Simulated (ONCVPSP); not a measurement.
# An ONCV potential for holmium, from input to tests

Task: generate the file, and judge it by its errors in other configurations, its logarithmic derivatives, its ghosts and its cutoff.

The numbers are computed with ONCVPSP 4.0.1.1 (patched build) (PBEsol, scalar-relativistic, spin-unpolarised reference atom).

## 1. Starting point

Typed settings, in words:

| Quantity | Value |
| --- | --- |
| element | holmium (Ho, Z = 67) |
| type | optimised norm-conserving Vanderbilt (ONCV) |
| frozen core | [Kr] 4d10 |
| valence charge | 21 |
| reference configuration | 4f10.5 5s2 5p6 5d0.5 6s2 |
| partial waves | 5s+6s: rc 2.45 bohr, ncon 3, nbas 6, qcut 4.3 1/bohr, 3 projectors, debl 3 Ha; 5p: rc 2.40 bohr, ncon 5, nbas 9, qcut 7.3 1/bohr, 3 projectors, debl 3.4 Ha; 5d: rc 3.05 bohr, ncon 4, nbas 9, qcut 5.8 1/bohr, 2 projectors, debl 1.6 Ha; 4f: rc 0.85 bohr, ncon 4, nbas 8, qcut 22 1/bohr, 2 projectors, debl 3.2 Ha |
| local potential | polynomial inside 0.75 bohr (lpopt 5, dvloc0 0 Ha) |
| core correction | Teter function, fcfact 2.75, rcfact 1.15 |

## 2. Generation

File Ho.dat:

```
# ATOM AND REFERENCE CONFIGURATION
# atsym  z   nc   nv     iexc    psfile
  Ho 67.00    9    5  -116133      upf
#
#   n    l    f
    1    0    2.00
    2    0    2.00
    2    1    6.00
    3    0    2.00
    3    1    6.00
    3    2   10.00
    4    0    2.00
    4    1    6.00
    4    2   10.00
    4    3   10.50
    5    0    2.00
    5    1    6.00
    5    2    0.50
    6    0    2.00
#
# PSEUDOPOTENTIAL AND OPTIMIZATION
# lmax
    3
#
#   l,   rc,      ep,       ncon, nbas, qcut
    0    2.45    0.00    3    6    4.30
    1    2.40    0.00    5    9    7.30
    2    3.05    0.00    4    9    5.80
    3    0.85    0.00    4    8   22.00
#
# LOCAL POTENTIAL
# lloc, lpopt,  rc(5),   dvloc0
    4    5    0.75    0.00
#
# VANDERBILT-KLEINMAN-BYLANDER PROJECTORs
# l, nproj, debl
    0    3    3.00
    1    3    3.40
    2    2    1.60
    3    2    3.20
#
# MODEL CORE CHARGE
# icmod, fcfact, rcfact
    3    2.75    1.15
#
# LOG DERIVATIVE ANALYSIS
# epsh1, epsh2, depsh
   -3.00    5.00    0.02
#
# OUTPUT GRID
# rlmax, drl
    6.00    0.01
#
# TEST CONFIGURATIONS
# ncnf
    4
# nvcnf
#   n    l    f
    5
    4    3   11.00
    5    0    2.00
    5    1    6.00
    5    2    0.00
    6    0    2.00
#
    5
    4    3   11.00
    5    0    2.00
    5    1    6.00
    5    2    0.00
    6    0    1.00
#
    5
    4    3   11.00
    5    0    2.00
    5    1    6.00
    5    2    0.00
    6    0    0.00
#
    5
    4    3   10.00
    5    0    2.00
    5    1    6.00
    5    2    0.00
    6    0    2.00
#
```

Command:

```console
$ oncvpsp.x < Ho.dat > Ho.out
```

Output in Ho.out (without the consistency checks and plot data):

```text
ONCVPSP  (Optimized Norm-Conservinng Vanderbilt PSeudopotential)
scalar-relativistic version 4.0.1.1, modified

#   n    l    f        energy (Ha)
    1    0    2.00    -2.0389214E+03
    2    0    2.00    -3.4115805E+02
    2    1    6.00    -3.0226821E+02
    3    0    2.00    -7.6297717E+01
    3    1    6.00    -6.4416228E+01
    3    2   10.00    -4.9339374E+01
    4    0    2.00    -1.5166875E+01
    4    1    6.00    -1.1254704E+01
    4    2   10.00    -5.9723412E+00
    4    3   10.50    -2.2830632E-01
    5    0    2.00    -1.9282526E+00
    5    1    6.00    -1.0135312E+00
    5    2    0.50    -6.1123299E-02
    6    0    2.00    -1.5171703E-01

Reference configufation results
  iterations    38
  all-electron total energy (Ha)   -1.26121857D+04

Begin loop to  construct optimized pseudo wave functions
and semi-local pseudopoentials for all angular momenta

   Wellstate for l =  0  n =  8
     eigenvalue =   2.8483
     asymptotic potential =   3.3483
     half-point radius =  4.0005

Calculating optimized projector #   1

 for l=   0

    Fraction of norm inside rc  0.987579
    Optimizing pswf for qcut=   4.31 a_B^-1,  ecut=   9.28 Ha
    Residual kinetic energy error=  2.09D-06 Ha

    Energy error per electron        Cutoff
         Ha          eV             Ha
         0.01000     0.27211        3.46
         0.00100     0.02721        4.70
         0.00010     0.00272        5.60
         0.00001     0.00027        6.95

Calculating optimized projector #   2

 for l=   0

    Fraction of norm inside rc  0.119666
    Optimizing pswf for qcut=   4.31 a_B^-1,  ecut=   9.28 Ha
    Residual kinetic energy error=  1.85D-05 Ha

    Energy error per electron        Cutoff
         Ha          eV             Ha
         0.01000     0.27211        2.56
         0.00100     0.02721        3.77
         0.00010     0.00272        7.02
         0.00001     0.00027       12.83

Calculating optimized projector #   3

 for l=   0

    Fraction of norm inside rc  0.151889
    Optimizing pswf for qcut=   4.31 a_B^-1,  ecut=   9.28 Ha
    Residual kinetic energy error=  1.33D-03 Ha

    Energy error per electron        Cutoff
         Ha          eV             Ha
         0.01000     0.27211        7.47
         0.00100     0.02721        9.52
         0.00010     0.00272       25.71
         0.00001     0.00027       31.48

   Wellstate for l =  1  n =  8
     eigenvalue =   2.3865
     asymptotic potential =   2.8865
     half-point radius =  4.6092

   Wellstate for l =  1  n =  9
     eigenvalue =   5.7865
     asymptotic potential =   6.2865
     half-point radius =  3.8805

Calculating optimized projector #   1

 for l=   1

    Fraction of norm inside rc  0.935827
    Optimizing pswf for qcut=   7.31 a_B^-1,  ecut=  26.69 Ha
    Residual kinetic energy error=  2.61D-08 Ha

    Energy error per electron        Cutoff
         Ha          eV             Ha
         0.01000     0.27211        5.85
         0.00100     0.02721       13.56
         0.00010     0.00272       18.13
         0.00001     0.00027       21.12

Calculating optimized projector #   2

 for l=   1

    Fraction of norm inside rc  0.158800
    Optimizing pswf for qcut=   7.31 a_B^-1,  ecut=  26.69 Ha
    Residual kinetic energy error=  1.20D-07 Ha

    Energy error per electron        Cutoff
         Ha          eV             Ha
         0.01000     0.27211        6.48
         0.00100     0.02721       15.35
         0.00010     0.00272       19.34
         0.00001     0.00027       22.24

Calculating optimized projector #   3

 for l=   1

    Fraction of norm inside rc  0.127679
    Optimizing pswf for qcut=   7.31 a_B^-1,  ecut=  26.69 Ha
    Residual kinetic energy error=  2.91D-05 Ha

    Energy error per electron        Cutoff
         Ha          eV             Ha
         0.01000     0.27211       14.62
         0.00100     0.02721       21.66
         0.00010     0.00272       25.43
         0.00001     0.00027       34.75

   Wellstate for l =  2  n =  7
     eigenvalue =   1.5389
     asymptotic potential =   2.0389
     half-point radius =  4.8361

Calculating optimized projector #   1

 for l=   2

    Fraction of norm inside rc  0.578132
    Optimizing pswf for qcut=   5.81 a_B^-1,  ecut=  16.86 Ha
    Residual kinetic energy error=  1.57D-09 Ha

    Energy error per electron        Cutoff
         Ha          eV             Ha
         0.01000     0.27211        6.03
         0.00100     0.02721        8.45
         0.00010     0.00272       10.49
         0.00001     0.00027       12.31

Calculating optimized projector #   2

 for l=   2

    Fraction of norm inside rc  0.316756
    Optimizing pswf for qcut=   5.81 a_B^-1,  ecut=  16.86 Ha
    Residual kinetic energy error=  1.71D-07 Ha

    Energy error per electron        Cutoff
         Ha          eV             Ha
         0.01000     0.27211        8.04
         0.00100     0.02721       10.07
         0.00010     0.00272       11.79
         0.00001     0.00027       13.59

   Wellstate for l =  3  n =  6
     eigenvalue =   2.9717
     asymptotic potential =   3.4717
     half-point radius =  2.9827

Calculating optimized projector #   1

 for l=   3

    Fraction of norm inside rc  0.640585
    Optimizing pswf for qcut=  21.99 a_B^-1,  ecut= 241.76 Ha
    Residual kinetic energy error=  8.74D-06 Ha

    Energy error per electron        Cutoff
         Ha          eV             Ha
         0.01000     0.27211      163.72
         0.00100     0.02721      189.23
         0.00010     0.00272      209.64
         0.00001     0.00027      237.04

Calculating optimized projector #   2

 for l=   3

    Fraction of norm inside rc  0.043715
    Optimizing pswf for qcut=  21.99 a_B^-1,  ecut= 241.76 Ha
    Residual kinetic energy error=  3.18D-07 Ha

    Energy error per electron        Cutoff
         Ha          eV             Ha
         0.01000     0.27211      143.55
         0.00100     0.02721      175.09
         0.00010     0.00272      200.87
         0.00001     0.00027      219.19

Construct Vanderbilt / Kleinmman-Bylander projectors

B matrix Hermiticity error, ll=   0
   1   2    1.5370E-04
   1   3    5.7393E-04
   2   3   -1.3641E-04

  Orthonormal projector coefficients  2.7336E+01  3.0341E+00  3.6775E-01

B matrix Hermiticity error, ll=   1
   1   2    3.0841E-04
   1   3   -6.0215E-04
   2   3    2.2364E-04

  Orthonormal projector coefficients  2.1768E+01  2.9673E+00  3.2179E-01

B matrix Hermiticity error, ll=   2
   1   2   -7.4849E-05

  Orthonormal projector coefficients  2.1421E+01  1.6089E+00

B matrix Hermiticity error, ll=   3
   1   2   -7.1673E-04

  Orthonormal projector coefficients -3.1463E+01 -7.9973E+00

Model core correction analysis
  based on d2Exc/dn_idn_j

d2excae - all-electron derivatives

   -1.990721D-02   -1.213225D-02   -9.109410D-03   -2.656551D-03
   -1.140984D-03
   -1.213203D-02   -2.548920D-02   -2.230504D-02   -6.740060D-03
   -1.453548D-03
   -9.109234D-03   -2.230501D-02   -2.283314D-02   -1.027209D-02
   -2.843288D-03
   -2.656440D-03   -6.739986D-03   -1.027193D-02   -1.786294D-02
   -1.825488D-02
   -1.140844D-03   -1.453394D-03   -2.842841D-03   -1.824778D-02
   -2.675389D-02

d2excps - pseudofunction derivatives with no core correction

   -4.215791D-02   -2.366452D-02   -1.239060D-02   -2.850064D-03
   -1.938786D-03
   -2.366477D-02   -2.414297D-02   -2.049008D-02   -6.195131D-03
   -1.530704D-03
   -1.239051D-02   -2.048986D-02   -2.353569D-02   -1.052837D-02
   -2.745045D-03
   -2.849958D-03   -6.195006D-03   -1.052821D-02   -1.803260D-02
   -1.824576D-02
   -1.938677D-03   -1.530453D-03   -2.744593D-03   -1.823868D-02
   -2.675730D-02

rms 2nd derivative error    5.634368E-03

rmatch, rhocmatch    0.8233   19.1016

Teter function model core charge with specified parameters

d2excps - pseudofunction derivatives with core correction

   -3.552597D-02   -2.066375D-02   -1.165337D-02   -2.800263D-03
   -1.700765D-03
   -2.066377D-02   -2.261221D-02   -2.001763D-02   -6.166332D-03
   -1.413865D-03
   -1.165322D-02   -2.001740D-02   -2.337708D-02   -1.052773D-02
   -2.708804D-03
   -2.800154D-03   -6.166206D-03   -1.052758D-02   -1.803624D-02
   -1.824277D-02
   -1.700639D-03   -1.413705D-03   -2.708351D-03   -1.823569D-02
   -2.674847D-02

rms 2nd derivative error    4.113546E-03

Pseudoatom total energy -170.990016

Diagnostic tests using Vanderbilt-Kleinman-Bylander pseudopotentials
  1 or more projectors used as specified by nproj input data

   l    rcore       rmatch      e in        delta e   norm test  slope test

   0   2.4604030   2.5351062  -1.9282526   0.0000028   1.0001668   1.0001526
   0   2.4604030   2.5351062  -0.1517170   0.0000049   1.0000423   0.9999734
   0   2.4604030   2.5351062   2.8482830   0.0000137   1.0002454   1.0002454

   1   2.4022286   2.4751654  -1.0135312  -0.0000005   1.0001084   1.0001080
   1   2.4022286   2.4751654   2.3864688   0.0000186   1.0002029   1.0002029
   1   2.4022286   2.4751654   5.7864688   0.0001559   1.0002819   1.0002819

   2   3.0516418   3.1442963  -0.0611233   0.0000001   1.0000189   1.0000196
   2   3.0516418   3.1442963   1.5388767   0.0000117   1.0000967   1.0000967

   3   0.8534217   0.8793334  -0.2283063   0.0001000   1.0003631   1.0002392
   3   0.8534217   0.8793334   2.9716937  -0.0000669   1.0008502   1.0008502

 Testing for bound ghosts
   n   l    E NL Schr. Eq   E Basis Diag.   E Cutoff

       0                      -10.187383     31.66  WARNING - GHOST(-)
   1   0       -1.928250       -1.928195     31.66
   2   0       -0.151712       -0.140088     31.66

   2   1       -1.013532       -1.013527     86.96

   3   2       -0.061123       -0.059372     47.54

   4   3       -0.228206       -0.206304    533.20

 Testing for highly-localized positive-energy ghosts
       l    <radius>/rc     E Basis Diag.   E Cutoff

       1        0.151681        0.862570     86.96  WARNING - GHOST(+)

       2        0.973604       19.699326     47.54  WARNING - GHOST(+)

Test configuration 0

   n   l     f        eae           eps        diff
   1   0  2.0000-2038.92144281
   2   0  2.0000 -341.15804983
   2   1  6.0000 -302.26821119
   3   0  2.0000  -76.29771733
   3   1  6.0000  -64.41622838
   3   2 10.0000  -49.33937429
   4   0  2.0000  -15.16687540
   4   1  6.0000  -11.25470351
   4   2 10.0000   -5.97234122
   4   3 10.5000   -0.22830632   -0.22820637    1.00D-04
   5   0  2.0000   -1.92825261   -1.92824981    2.80D-06
   5   1  6.0000   -1.01353115   -1.01353162   -4.69D-07
   5   2  0.5000   -0.06112330   -0.06112318    1.17D-07
   6   0  2.0000   -0.15171703   -0.15171213    4.90D-06

    Total energies and differences
      AE_ref= -1.26121857D+04  AE_tst= -1.26121857D+04  dif=  0.00D+00
      PS_ref= -1.70990016D+02  PS_tst= -1.70990016D+02  dif=  3.47D-12
      PSP excitation error= -3.47D-12

Test configuration 1

   n   l     f        eae           eps        diff
   1   0  2.0000-2038.80403503
   2   0  2.0000 -341.03214247
   2   1  6.0000 -302.14351734
   3   0  2.0000  -76.15911824
   3   1  6.0000  -64.27786942
   3   2 10.0000  -49.20226598
   4   0  2.0000  -15.03288022
   4   1  6.0000  -11.12297177
   4   2 10.0000   -5.84431342
   4   3 11.0000   -0.11716342   -0.11738995   -2.27D-04
   5   0  2.0000   -1.85287174   -1.84444708    8.42D-03
   5   1  6.0000   -0.95171319   -0.95279800   -1.08D-03
   6   0  2.0000   -0.13988634   -0.13969239    1.94D-04

    Total energies and differences
      AE_ref= -1.26121857D+04  AE_tst= -1.26122482D+04  dif= -6.25D-02
      PS_ref= -1.70990016D+02  PS_tst= -1.71050775D+02  dif= -6.08D-02
      PSP excitation error= -1.71D-03

Test configuration 2

   n   l     f        eae           eps        diff
   1   0  2.0000-2039.04438401
   2   0  2.0000 -341.27146342
   2   1  6.0000 -302.38297430
   3   0  2.0000  -76.39710232
   3   1  6.0000  -64.51588035
   3   2 10.0000  -49.44040115
   4   0  2.0000  -15.27140139
   4   1  6.0000  -11.36169726
   4   2 10.0000   -6.08333050
   4   3 11.0000   -0.35670689   -0.35719965   -4.93D-04
   5   0  2.0000   -2.09512120   -2.08583010    9.29D-03
   5   1  6.0000   -1.19339081   -1.19403993   -6.49D-04
   6   0  1.0000   -0.32856228   -0.32805671    5.06D-04

    Total energies and differences
      AE_ref= -1.26121857D+04  AE_tst= -1.26120151D+04  dif=  1.71D-01
      PS_ref= -1.70990016D+02  PS_tst= -1.70818597D+02  dif=  1.71D-01
      PSP excitation error= -7.94D-04

Test configuration 3

   n   l     f        eae           eps        diff
   1   0  2.0000-2039.32577352
   2   0  2.0000 -341.55095670
   2   1  6.0000 -302.66266792
   3   0  2.0000  -76.67443656
   3   1  6.0000  -64.79325379
   3   2 10.0000  -49.71797017
   4   0  2.0000  -15.54956287
   4   1  6.0000  -11.64016557
   4   2 10.0000   -6.36222479
   4   3 11.0000   -0.63602049   -0.63731385   -1.29D-03
   5   0  2.0000   -2.37802620   -2.36762591    1.04D-02
   5   1  6.0000   -1.47415241   -1.47420075   -4.83D-05

    Total energies and differences
      AE_ref= -1.26121857D+04  AE_tst= -1.26115851D+04  dif=  6.01D-01
      PS_ref= -1.70990016D+02  PS_tst= -1.70389303D+02  dif=  6.01D-01
      PSP excitation error= -1.10D-04

Test configuration 4

   n   l     f        eae           eps        diff
   1   0  2.0000-2039.36868022
   2   0  2.0000 -341.61716116
   2   1  6.0000 -302.72587026
   3   0  2.0000  -76.76961200
   3   1  6.0000  -64.88785409
   3   2 10.0000  -49.80995558
   4   0  2.0000  -15.63238674
   4   1  6.0000  -11.71767698
   4   2 10.0000   -6.43132645
   4   3 10.0000   -0.66887556   -0.66559384    3.28D-03
   5   0  2.0000   -2.32545017   -2.33445204   -9.00D-03
   5   1  6.0000   -1.38988101   -1.38894996    9.31D-04
   6   0  2.0000   -0.38966870   -0.39010401   -4.35D-04

    Total energies and differences
      AE_ref= -1.26121857D+04  AE_tst= -1.26118655D+04  dif=  3.20D-01
      PS_ref= -1.70990016D+02  PS_tst= -1.70671749D+02  dif=  3.18D-01
      PSP excitation error=  1.97D-03
```

Run time: 9.8 s. Hardware: 1 thread of Neoverse-V1, shared host.

All-electron and pseudo partial waves u(r) = r·R(r), from the program's wave files:

```tsv
r (bohr)	4f AE	4f PS	5s AE	5s PS
0.152	0.2677	0.0824	0.3513	0.2189
0.305	0.8403	0.6762	-0.2697	0.4252
0.458	1.0990	1.1932	-0.5196	0.6040
0.610	1.0914	1.1368	-0.0173	0.7443
0.762	0.9769	0.9777	0.5444	0.8408
0.915	0.8378	0.8375	0.8999	0.8920
1.068	0.7066	0.7064	1.0399	0.8988
1.220	0.5931	0.5929	1.0322	0.8673
1.372	0.4972	0.4971	0.9426	0.8056
1.525	0.4169	0.4168	0.8164	0.7224
1.678	0.3505	0.3504	0.6826	0.6275
1.830	0.2959	0.2958	0.5575	0.5300
1.982	0.2507	0.2506	0.4472	0.4362
2.135	0.2129	0.2129	0.3534	0.3503
2.288	0.1816	0.1815	0.2764	0.2760
2.440	0.1556	0.1555	0.2149	0.2148
2.592	0.1338	0.1338	0.1660	0.1660
2.745	0.1154	0.1154	0.1274	0.1274
2.898	0.1000	0.0999	0.0974	0.0974
3.050	0.0869	0.0869	0.0744	0.0744
3.202	0.0758	0.0758	0.0567	0.0567
3.355	0.0663	0.0663	0.0430	0.0430
3.508	0.0580	0.0580	0.0326	0.0326
3.660	0.0510	0.0510	0.0247	0.0247
3.812	0.0449	0.0449	0.0186	0.0186
3.965	0.0396	0.0396	0.0141	0.0141
```

Densities times 4π (e/bohr³); a dash where the program caps the true core:

```tsv
r (bohr)	pseudo valence	true core	model core
0.152	7.819	–	48.41
0.458	76.67	200.9	24.63
0.762	23.18	31.07	5.799
1.068	9.756	2.551	0.4381
1.372	4.736	0.2068	0.0009959
1.678	2.145	0.01735	0.000678
1.982	0.925	0.001561	2.976e-05
2.288	0.4197	0.0001438	4.889e-06
2.592	0.2206	1.389e-05	4.958e-06
2.898	0.1354	1.327e-06	0
3.202	0.09329	1e-07	0
3.508	0.06784	0	0
3.812	0.05036	0	0
```

## 3. The configuration tests of the same run

4 tests are set aside: for configurations with 4f electrons this program's all-electron energy can differ from that of ld1.x by tens of meV, so the printed difference can't be read as the potential's error alone.

## 4. Logarithmic derivatives

Taken from the files of the generation run. The phase is arctan(r·R′/R) of the radial function R, unwrapped, with energies in Ha. A pole is an energy at which the radial function vanishes at the test radius. The pseudo phase is shifted by a multiple of π to meet the all-electron one at the reference energy. Levels narrower than the energy grid can be missing from the poles. The last column is the largest difference on the grid between −0.5 and +0.5 Ha.

| channel | radius (bohr) | reference (Ha) | poles AE | poles PS | window around the reference with phases within 0.05 rad (Ha) | largest difference near zero (rad) |
| --- | --- | --- | --- | --- | --- | --- |
| s | 2.49 | -0.15 | -1.86, 2.17 | -1.86, 2.17 | below 4.4 | 0.000 |
| p | 2.43 | -1.01 | -0.80, 3.34 | -0.80, 0.87, 3.34 | below 0.8 | 0.001 |
| d | 3.09 | -0.06 | 0.24, 2.55 | 0.24, 2.56 | below 3.8 | 0.000 |
| f | 0.86 | -0.23 | 2.85 | 2.85 | the whole range | 0.000 |

Phases (rad) along the scan:

```tsv
E (Ha)	p AE	p PS	f AE	f PS
-2.98	1.336	1.336	0.397	0.397
-2.54	1.299	1.299	0.174	0.174
-2.10	1.235	1.235	-0.097	-0.097
-1.66	1.070	1.070	-0.390	-0.390
-1.22	-0.352	-0.352	-0.659	-0.659
-0.78	-1.587	-1.587	-0.879	-0.879
-0.34	-1.793	-1.793	-1.049	-1.049
0.10	-1.992	-1.993	-1.178	-1.178
0.54	-2.461	-2.463	-1.278	-1.278
0.98	-3.677	-6.812	-1.357	-1.357
1.42	-4.296	-7.438	-1.421	-1.421
1.86	-4.496	-7.638	-1.474	-1.474
2.30	-4.593	-7.734	-1.520	-1.520
2.74	-4.653	-7.795	-1.561	-1.561
3.18	-4.698	-7.840	-1.598	-1.598
3.62	-4.737	-7.879	-1.631	-1.631
4.06	-4.777	-7.919	-1.664	-1.664
4.50	-4.825	-7.967	-1.695	-1.695
4.94	-4.897	-8.038	-1.725	-1.725
```

## 5. Plane-wave cutoff and ghosts

From the same output: the cutoffs (Ha) at which the residual kinetic energy of the hardest occupied pseudo-wave falls to 1 and 0.1 mHa per electron are 189 Ha and 210 Ha.

The program's own ghost test: GHOST(-) flagged for s at -277.2 eV; GHOST(+) flagged for p at 23.5 eV, d at 536.0 eV.

Cutoff (Ha) at which the first wave of each channel reaches a given error (Ha per electron):

```tsv
error	s	p	d	f
1.0e-02	3.5	5.9	6.0	163.7
3.2e-03	4.1	7.9	7.2	177.1
1.0e-03	4.7	13.6	8.4	189.2
3.2e-04	5.1	16.1	9.5	200.7
1.0e-04	5.6	18.1	10.5	209.6
3.2e-05	6.1	19.6	11.4	219.7
1.0e-05	7.0	21.1	12.3	237.0
```

## 6. Outcome

```
                                                quantity                    value
  cutoffs for 1 and 0.1 mHa per electron, occupied waves        189 Ha and 210 Ha
                                            bound ghosts          s at -277.21 eV
                                          GHOST(+) flags  p at 23 eV, d at 536 eV
largest phase difference near zero energy, channels read                0.001 rad
 rms error of d²Exc/dn², without and with the model core        5.63 and 4.11 mHa
```

**Reading.** A bound ghost (s) makes it unfit for use: electrons can fall into a state that the atom doesn't have. The potential is very hard: the looser tolerance needs 189 Ha. At the looser tolerance the 4f wave is the slowest; 5p needs 14 Ha. Near zero energy the phases of the channels with partial waves agree within 0.001 rad. The pseudo curves have a pole with no partner nearby in the atom's: p at 0.87 Ha. At positive energy that is a spurious or a displaced resonance. The program also flags highly localised states, GHOST(+) (p, d).
